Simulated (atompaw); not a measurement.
# Zinc: generating and testing a PAW (atompaw) potential

Aim: build the potential from the settings below, then test how well it stands in for the atom: scattering, ghost states and the plane-wave cutoff that it needs.

Program: atompaw 4.2.0.5. Reference atom: PBE, scalar-relativistic, spherical and spin-unpolarised. All values are calculated.

**1. The design**

Typed settings, in words:

```
element                 : zinc (Zn, Z = 30)
type                    : PAW
frozen core             : [Ar]
valence charge          : 12
reference configuration : 3d10 4s2 4p0
partial waves           : 4s (bound): rc 2.70 bohr; 4s channel at 3.2 Ry: rc 2.70 bohr; 4p (bound, empty): rc 2.70 bohr; 4p channel at 3.7 Ry: rc 2.70 bohr; 3d (bound): rc 1.30 bohr; 3d channel at -0.4 Ry: rc 1.30 bohr
local potential         : bessel scheme, radius 2.60 bohr
core correction         : smooth core density matched at 1.90 bohr
augmentation charge     : besselshape compensation charge, radius 2.60 bohr; PAW radius 2.70 bohr; waves and projectors: custom polynom vanderbiltortho
```

The outer shells as boxes (Hund's rule for the drawing; the calculation is spin-unpolarised):

```
[Ar] core
3d [↑↓][↑↓][↑↓][↑↓][↑↓]
4s [↑↓]
4p [  ][  ][  ]
```

The nodes and maxima of the atom's own shells, from an earlier all-electron run, set the scale for the radii.

All-electron outer shells of the reference configuration (PBE, scalar-relativistic, ld1.x):

| shell | level (eV) | outermost node (bohr) | outermost maximum (bohr) |
| --- | --- | --- | --- |
| 3s | -129.23 | 0.28 | 0.59 |
| 3p | -83.40 | 0.25 | 0.59 |
| 3d | -10.14 | – | 0.57 |
| 4s | -5.98 | 0.85 | 2.09 |
| 4p | -1.12 | 0.92 | 3.08 |

**2. Generating the potential**

The input, Zn.input:

```
Zn 30
GGA-PBE scalarrelativistic loggrid 1500 logderivrange -3 5 201
4 4 3 0 0 0
4 1 0
0 0 0
c
c
c
v
c
c
v
v
2
2.70 2.60 2.60 1.90
y
3.2
n
y
3.7
n
y
-0.4
n
custom polynom vanderbiltortho besselshape
bessel
2.70
2.70
2.70
2.70
1.30
1.30
PWSCFOUT
UPFDX 0.0125d0 UPFXMIN -7.d0 UPFZMESH 30.d0
END
```

Started as:

```
atompaw < Zn.input > Zn.log
```

The output, the file Zn (summary file):

```text
 Completed calculations for Zn (AE)

 Exchange-correlation type: GGA, Perdew-Burke-Ernzerhof

 Radial integration grid is logarithmic 
 r0 =   2.7940573E-04 h =   8.3821719E-03   n =      1500 rmax =   8.0000000E+01

 Scalar relativistic calculation

 AEatom converged in  35 iterations
   nz     =  30.00
   delta  =       9.608577959265E-17

 All Electron Orbital energies:         
  n  l      occupancy      energy
  1  0      2.0000000E+00 -7.0012894E+02
  2  0      2.0000000E+00 -8.5135850E+01
  3  0      2.0000000E+00 -9.4984032E+00
  4  0      2.0000000E+00 -4.3943888E-01
  2  1      6.0000000E+00 -7.3794732E+01
  3  1      6.0000000E+00 -6.1299703E+00
  4  1      0.0000000E+00 -8.1992200E-02
  3  2      1.0000000E+01 -7.4530839E-01

 Total energy
   Total                    :    -3592.03754354119701

 ---
 Completed calculations for Zn (SC)

 Exchange-correlation type: GGA, Perdew-Burke-Ernzerhof

 Radial integration grid is logarithmic 
 r0 =   2.7940573E-04 h =   8.3821719E-03   n =      1500 rmax =   8.0000000E+01

 Scalar relativistic calculation

 SCatom converged in   2 iterations
   nz     =  30.00
   delta  =       4.983138604742E-17

 Valence Electron Orbital energies:         
  n  l      occupancy      energy
   4  0      2.0000000E+00 -4.3943888E-01
   4  1      0.0000000E+00 -8.1992199E-02
   3  2      1.0000000E+01 -7.4530839E-01

 Total energy
   Total                    :    -3592.03754355156752
   Valence                  :     -243.75144039798184

 PAW parameters: 
       lmax =            2
         rc =    2.7061566657030491     
        irc =         1096
   rc_shape =    2.6169178065613394     
    rc_vloc =    2.6169178065613394     
    rc_core =    1.9030057937428373     
   Vloc: truncated form - Vps(r)=A.sin(qr)/r for r<rc
   Projector type: polynomial pseudization + Vanderbilt ortho.
   Bessel compensation charge shape zeroed at   2.6169E+00

 Number of basis functions     6
 No.   n  nodes  l      Energy         Cp coeff         Occ
  1    4    3    0   -0.4394389E+00  0.5825210E+03  0.2000000E+01
  2  999    4    0    0.3200000E+01  0.1427236E+02  0.0000000E+00
  3    4    2    1   -0.8199220E-01 -0.4173134E+03  0.0000000E+00
  4  999    3    1    0.3700000E+01  0.1735829E+01  0.0000000E+00
  5    3    0    2   -0.7453084E+00 -0.2045573E+02  0.1000000E+02
  6  999    1    2   -0.4000000E+00 -0.1475144E+02  0.0000000E+00

 Eigenvalues of overlap operator (in the basis of projectors):
    1        1.94861534E-02
    2        5.35393860E-01
    3        1.62248811E+00
    4        9.90508884E+00
    5        1.62298341E+01
    6        9.86986902E+01

 Orbital leakage outside PAW augmentation regions
   orb  is_core?  %out_of_sphere
   1 0    T          -0.00
   2 0    T          -0.00
   3 0    T           0.00
   4 0    F          41.10
   2 1    T           0.00
   3 1    T           0.01
   4 1    F          77.77
   3 2    F           1.28

 Summary of PAW energies
   Total valence energy     :   -243.75144359514974
   Smooth energy            :     49.02334924270502
   One center               :   -292.77479283785476
   Smooth kinetic           :     48.41567798769624
   Vloc energy              :      7.80059455779144
   Smooth exch-corr         :     -8.07851420516883
   One-center xc            :   -134.94401373973841
```

Wall time 3.5 s (1 thread of Intel Xeon 6975P-C, shared host).

Partial waves on a coarse radial grid (AE all-electron, PS pseudo):

| r (bohr) | 4s AE | 4s PS | 3d AE | 3d PS |
| --- | --- | --- | --- | --- |
| 0.104 | 0.1156 | 0.0535 | 0.1331 | 0.0045 |
| 0.208 | 0.1186 | 0.1067 | 0.4719 | 0.0344 |
| 0.312 | -0.0859 | 0.1593 | 0.7738 | 0.1067 |
| 0.415 | -0.2361 | 0.2103 | 0.9551 | 0.2228 |
| 0.519 | -0.2770 | 0.2605 | 1.0294 | 0.3721 |
| 0.623 | -0.2306 | 0.3090 | 1.0281 | 0.5285 |
| 0.727 | -0.1344 | 0.3555 | 0.9834 | 0.6619 |
| 0.831 | -0.0176 | 0.3997 | 0.9173 | 0.7478 |
| 0.935 | 0.1018 | 0.4413 | 0.8432 | 0.7751 |
| 1.038 | 0.2127 | 0.4796 | 0.7691 | 0.7511 |
| 1.142 | 0.3123 | 0.5151 | 0.6973 | 0.6953 |
| 1.246 | 0.3976 | 0.5472 | 0.6304 | 0.6304 |
| 1.350 | 0.4686 | 0.5756 | 0.5690 | 0.5690 |
| 1.454 | 0.5262 | 0.6002 | 0.5133 | 0.5133 |
| 1.558 | 0.5714 | 0.6207 | 0.4631 | 0.4631 |
| 1.662 | 0.6057 | 0.6372 | 0.4178 | 0.4178 |
| 1.765 | 0.6302 | 0.6495 | 0.3776 | 0.3776 |
| 1.869 | 0.6467 | 0.6578 | 0.3411 | 0.3411 |
| 1.973 | 0.6562 | 0.6620 | 0.3083 | 0.3083 |
| 2.077 | 0.6595 | 0.6623 | 0.2789 | 0.2789 |
| 2.181 | 0.6578 | 0.6590 | 0.2524 | 0.2524 |
| 2.285 | 0.6518 | 0.6522 | 0.2285 | 0.2285 |
| 2.388 | 0.6424 | 0.6425 | 0.2073 | 0.2073 |
| 2.492 | 0.6299 | 0.6299 | 0.1879 | 0.1879 |
| 2.596 | 0.6151 | 0.6151 | 0.1704 | 0.1704 |
| 2.700 | 0.5984 | 0.5984 | 0.1545 | 0.1545 |

**3. Scattering by logarithmic derivatives**

Taken from the files of the generation run. The phase is arctan(r·u′/u) with u = r·R, unwrapped, with energies in Ry. A pole is an energy at which the radial function vanishes at the test radius. The pseudo phase is shifted by a multiple of π to meet the all-electron one at the reference energy. Levels narrower than the energy grid can be missing from the poles. The last column is the largest difference on the grid between −1 and +1 Ry.

| channel | radius (bohr) | reference (Ry) | poles AE | poles PS | window around the reference with phases within 0.05 rad (Ry) | largest difference near zero (rad) |
| --- | --- | --- | --- | --- | --- | --- |
| s | 2.71 | -0.44 | 0.71 | 0.71 | the whole range | 0.000 |
| p | 2.71 | -0.08 | 1.71 | 1.71 | the whole range | 0.000 |
| d | 2.71 | -0.75 | -0.69, 3.55 | -0.69, 3.78 | below 4.7 | 0.005 |

Phases (rad) along the scan:

| E (Ry) | d AE | d PS | s AE | s PS |
| --- | --- | --- | --- | --- |
| -3.00 | 1.366 | 1.366 | 1.322 | 1.321 |
| -2.52 | 1.349 | 1.349 | 1.288 | 1.287 |
| -2.04 | 1.326 | 1.326 | 1.234 | 1.234 |
| -1.56 | 1.291 | 1.291 | 1.137 | 1.136 |
| -1.08 | 1.208 | 1.208 | 0.891 | 0.891 |
| -0.60 | -1.745 | -1.745 | -0.121 | -0.121 |
| -0.12 | -1.920 | -1.920 | -1.210 | -1.210 |
| 0.36 | -2.063 | -2.062 | -1.481 | -1.481 |
| 0.84 | -2.363 | -2.358 | -1.597 | -1.597 |
| 1.32 | -3.213 | -3.181 | -1.675 | -1.675 |
| 1.80 | -4.124 | -4.093 | -1.747 | -1.747 |
| 2.28 | -4.449 | -4.428 | -1.836 | -1.836 |
| 2.76 | -4.590 | -4.570 | -1.982 | -1.982 |
| 3.24 | -4.672 | -4.651 | -2.322 | -2.322 |
| 3.72 | -4.732 | -4.706 | -3.283 | -3.283 |
| 4.20 | -4.784 | -4.750 | -4.112 | -4.113 |
| 4.68 | -4.839 | -4.790 | -4.391 | -4.392 |

**4. Plane-wave convergence, by spherical Bessel functions**

This step uses the generator's waves and projectors in a separate script. Basis: spherical Bessel functions vanishing at 20 bohr, q² up to the cutoff; potential fixed at the reference.

All-electron valence levels (Ry): 4s -0.4394, 4p -0.0820, 3d -0.7453. The lowest levels of each channel (Ry) by cutoff; the last column sums, over occupied levels, occupation times the distance from the level at 400 Ry. A positive value at high cutoff is not a bound level.

| cutoff (Ry) | s #1 | p #1 | d #1 | f #1 | Σ f·Δε (mRy) |
| --- | --- | --- | --- | --- | --- |
| 8 | -0.4394 | -0.0820 | 0.0654 | 0.1142 | 8106.7 |
| 15 | -0.4394 | -0.0820 | 0.0648 | 0.1142 | 8101.5 |
| 21 | -0.4394 | -0.0820 | 0.0378 | 0.1142 | 7830.8 |
| 35 | -0.4394 | -0.0820 | -0.5972 | 0.1142 | 1480.9 |
| 45 | -0.4394 | -0.0820 | -0.7199 | 0.1142 | 254.1 |
| 60 | -0.4394 | -0.0820 | -0.7420 | 0.1142 | 33.0 |
| 80 | -0.4394 | -0.0820 | -0.7431 | 0.1142 | 21.8 |
| 90 | -0.4394 | -0.0820 | -0.7444 | 0.1142 | 8.8 |
| 110 | -0.4394 | -0.0820 | -0.7451 | 0.1142 | 2.2 |
| 140 | -0.4394 | -0.0820 | -0.7452 | 0.1142 | 1.3 |
| 160 | -0.4394 | -0.0820 | -0.7453 | 0.1142 | 0.5 |
| 200 | -0.4394 | -0.0820 | -0.7453 | 0.1142 | 0.3 |
| 400 | -0.4394 | -0.0820 | -0.7453 | 0.1142 | 0.0 |

The sum stays within 10 mRy from 90 Ry and within 1 mRy from 160 Ry. The sum leaves out empty levels, which can need more. Ghost test: no level below the all-electron spectrum of its channel (s, p, d, f tested).

**5. Outcome**

| quantity | value |
| --- | --- |
| cutoffs for 10 and 1 mRy, occupied levels | 90 Ry and 160 Ry |
| bound ghosts | none found |
| largest phase difference near zero energy, channels read | 0.005 rad |
| lowest eigenvalue of the overlap (Bessel basis) | 0.039 (s) |
| share of valence orbitals outside the PAW sphere | 4s 41 %, 4p 78 %, 3d 1 % |
| UPF file | written |

In words: The potential is hard: the looser tolerance needs 90 Ry. The slowest occupied level is 3d: taken alone it needs 90 Ry to come within 1 mRy, against 6 Ry or less for 4s. It is free of bound ghosts as far as tested. Near zero energy the phases of the channels with partial waves agree within 0.005 rad. These are tests on the free atom; a crystal test is still owed.
